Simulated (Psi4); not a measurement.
**C2H2FSi− (SMILES C#C[SiH-]F) at wB97M-V/6-311+G(d,p)**

What is the energy change on altering one bond length of C2H2FSi− at wB97M-V/6-311+G**? Input form: a Python script.

The calculation is run with Psi4 1.11.

### Step 1. The system as given

The species is C2H2FSi− (6 atoms), meant as a singlet with charge -1. As SMILES, `C#C[SiH-]F`. Geometry: relaxed at GFN2-xTB.

Bond lengths: C1–C2 1.210 Å, C2–Si3 1.869 Å, Si3–F4 1.726 Å, C1–H5 1.062 Å, Si3–H6 1.523 Å. Angles: C1–C2–Si3 160.2°, C2–Si3–F4 99.9°, C2–C1–H5 174.2°, C2–Si3–H6 99.7°, F4–Si3–H6 94.8°.

### Step 2. A single-point energy at wB97M-V/6-311+G(d,p)

File job.py:

```python
import psi4

psi4.set_memory(1600000000)
psi4.set_num_threads(1)
psi4.core.set_output_file('c2h2fsi.out', False)

molecule = psi4.geometry("""
-1 1
C
C 1 1.210246
Si 2 1.868745 1 160.15031
F 3 1.726337 2 99.93226 1 -126.47882
H 1 1.061797 4 157.46743 3 166.71396
H 3 1.523497 4 94.77707 2 100.77372
symmetry c1
""")

psi4.set_options({
    'basis': '6-311+G**',
    'puream': True,
    'e_convergence': 1e-09,
    'd_convergence': 1e-08,
    'scf_type': 'pk',
    'dft_radial_points': 99,
    'dft_spherical_points': 590,
})

E, wfn = psi4.energy("wb97m-v", return_wfn=True)
print('E =', round(E, 9))
for k, v in sorted(psi4.core.scalar_variables().items()):
    print(f'{k:45s} {v:18.10f}')
```

The run is started by

```bash
$ python job.py
```

c2h2fsi.out:

```text
[...]
  Running in c1 symmetry.
[...]
  Nuclear repulsion =  126.809781780071077
[...]
  Multiplicity = 1
[...]
  Nalpha       = 19
  Nbeta        = 19
[...]
    Number of basis functions: 108
[...]
   @RKS iter   1:  -466.47331731181208   -9.71007e-01   6.73056e-03 ADIIS/DIIS
[...]
   @RKS iter  13:  -466.74018737047953   -4.01315e-11   9.78013e-09 DIIS
[...]
    Orbital Energies [Eh]
    ---------------------
    Doubly Occupied:
       1A    -66.204236     2A    -24.658769     3A    -10.167011
       4A    -10.161056     5A     -5.238574     6A     -3.554987
       7A     -3.552532     8A     -3.549202     9A     -1.072546
      10A     -0.699489    11A     -0.501185    12A     -0.443213
      13A     -0.344493    14A     -0.325231    15A     -0.309598
      16A     -0.243748    17A     -0.221736    18A     -0.214439
      19A     -0.081738
[...]
  @RKS Final Energy:  -466.74018737047953
   => Energetics <=
    Nuclear Repulsion Energy =            126.8097817800710772
    One-Electron Energy =                -904.0598714200664290
    Two-Electron Energy =                 342.2522554543677415
    DFT Exchange-Correlation Energy =     -31.8971895105700582
    Empirical Dispersion Energy =           0.0000000000000000
    VV10 Nonlocal Energy =                  0.1548363257181570
    Total Energy =                       -466.7401873704795321
[...]
 Multipole Moments:
 ------------------------------------------------------------------------------------
     Multipole            Electronic (a.u.)      Nuclear  (a.u.)        Total (a.u.)
 ------------------------------------------------------------------------------------
 L = 1.  Multiply by 2.5417464519 to convert [e a0] to [Debye]
 Dipole X            :         -2.6241606            2.5806073           -0.0435533
 Dipole Y            :          0.0529777            0.3457290            0.3987067
 Dipole Z            :          2.2125436           -3.1538223           -0.9412788
 Magnitude           :                                                    1.0231665
[...]
```

On the terminal:

```text
E = -466.74018737
CURRENT ENERGY                                   -466.7401873705
CURRENT REFERENCE ENERGY                         -466.7401873705
DD SOLVATION ENERGY                                 0.0000000000
DFT FUNCTIONAL TOTAL ENERGY                      -466.7401873705
DFT TOTAL ENERGY                                 -466.7401873705
DFT VV10 ENERGY                                     0.1548363257
DFT XC ENERGY                                     -31.8971895106
GRID ELECTRONS ALPHA                               18.9999992919
GRID ELECTRONS BETA                                18.9999992919
GRID ELECTRONS TOTAL                               37.9999985838
NUCLEAR REPULSION ENERGY                          126.8097817801
ONE-ELECTRON ENERGY                              -904.0598714201
PCM POLARIZATION ENERGY                             0.0000000000
PE ENERGY                                           0.0000000000
SCF ITERATION ENERGY                             -466.7401873705
SCF ITERATIONS                                     13.0000000000
SCF TOTAL ENERGY                                 -466.7401873705
TWO-ELECTRON ENERGY                               342.2522554544
XC GRID RADIAL POINTS                              99.0000000000
XC GRID SPHERICAL POINTS                          590.0000000000
XC GRID TOTAL POINTS                           339372.0000000000
```

Run time: 74 s. Hardware: 1 thread of Intel Xeon 6975P-C (Granite Rapids), shared host; peak memory 0.73 GiB.

### Step 3. The distorted shape, same level

File job.py:

```python
import psi4

psi4.set_memory(1600000000)
psi4.set_num_threads(1)
psi4.set_output_file('c2h2fsi.out', False)

mol = psi4.geometry("""
-1 1
C      3.11103155     0.37132362    -2.73184289
C      1.63031775     1.03499544    -1.12015217
Si     0.39349200     2.27431563     1.94664657
F     -2.63962614    -1.36676332     3.16670855
H      4.24961044    -0.24943251    -4.26297458
H     -1.68964759     4.00400085     0.96822197
units bohr
symmetry c1
""")

psi4.set_options({
    'puream': True,
    'e_convergence': 1e-09,
    'd_convergence': 1e-08,
    'scf_type': 'pk',
    'dft_radial_points': 99,
    'dft_spherical_points': 590,
})

energy_value = psi4.energy('wb97m-v/6-311+G**', molecule=mol)
print(f'total energy {energy_value:.8f} hartree = {energy_value * 27.211386:.5f} eV')
```

The run is started by

```bash
$ python job.py
```

c2h2fsi.out:

```text
[...]
  Running in c1 symmetry.
[...]
  Nuclear repulsion =  110.287262999125801
[...]
  Multiplicity = 1
[...]
  Nalpha       = 19
  Nbeta        = 19
[...]
    Number of basis functions: 108
[...]
   @RKS iter   1:  -466.38246429133551   -1.22595e+00   7.40307e-03 ADIIS/DIIS
[...]
   @RKS iter  15:  -466.67481951233600   -3.69482e-12   2.69539e-09 DIIS
[...]
    Orbital Energies [Eh]
    ---------------------
    Doubly Occupied:
       1A    -66.256585     2A    -24.563017     3A    -10.199814
       4A    -10.191823     5A     -5.288820     6A     -3.606277
       7A     -3.601841     8A     -3.598732     9A     -0.932880
      10A     -0.729151    11A     -0.528981    12A     -0.459767
      13A     -0.304965    14A     -0.255079    15A     -0.254096
      16A     -0.204968    17A     -0.192805    18A     -0.191662
      19A     -0.133035
[...]
  @RKS Final Energy:  -466.67481951233600
   => Energetics <=
    Nuclear Repulsion Energy =            110.2872629991258009
    One-Electron Energy =                -871.0340911994803719
    Two-Electron Energy =                 325.7292726878620783
    DFT Exchange-Correlation Energy =     -31.8136902358793279
    Empirical Dispersion Energy =           0.0000000000000000
    VV10 Nonlocal Energy =                  0.1564262360358277
    Total Energy =                       -466.6748195123360006
[...]
 Multipole Moments:
 ------------------------------------------------------------------------------------
     Multipole            Electronic (a.u.)      Nuclear  (a.u.)        Total (a.u.)
 ------------------------------------------------------------------------------------
 L = 1.  Multiply by 2.5417464519 to convert [e a0] to [Debye]
 Dipole X            :         -0.7710777            2.4516478            1.6805701
 Dipole Y            :         -1.1578618            2.1680054            1.0101436
 Dipole Z            :          2.1012654           -3.6426772           -1.5414118
 Magnitude           :                                                    2.4941244
[...]
```

On the terminal:

```text
total energy -466.67481951 hartree = -12698.86865 eV
```

Wall time 83 s (1 thread of Intel Xeon 6975P-C (Granite Rapids), shared host); peak memory 0.74 GiB.

### Step 4. Results

Level: wB97M-V/6-311+G**.

| quantity | value |
| --- | --- |
| first shape: total energy | -466.74019 Eh |
| first shape: HOMO energy | -2.22 eV |
| first shape: LUMO energy | 3.93 eV |
| first shape: HOMO–LUMO gap (to an unbound level, set by the basis) | 6.15 eV |
| distorted shape: total energy | -466.67482 Eh |
| distorted shape: HOMO energy | -3.62 eV |
| distorted shape: LUMO energy | 3.59 eV |
| distorted shape: HOMO–LUMO gap (to an unbound level, set by the basis) | 7.21 eV |
| energy change with the Si3–F4 bond stretched from 1.726 to 2.590 Å | 1.779 eV |

In words: With the Si3–F4 bond stretched from 1.726 to 2.590 Å the energy rises by 1.78 eV (172 kJ/mol). The first shape isn't relaxed at this level, so the change isn't measured from a minimum.
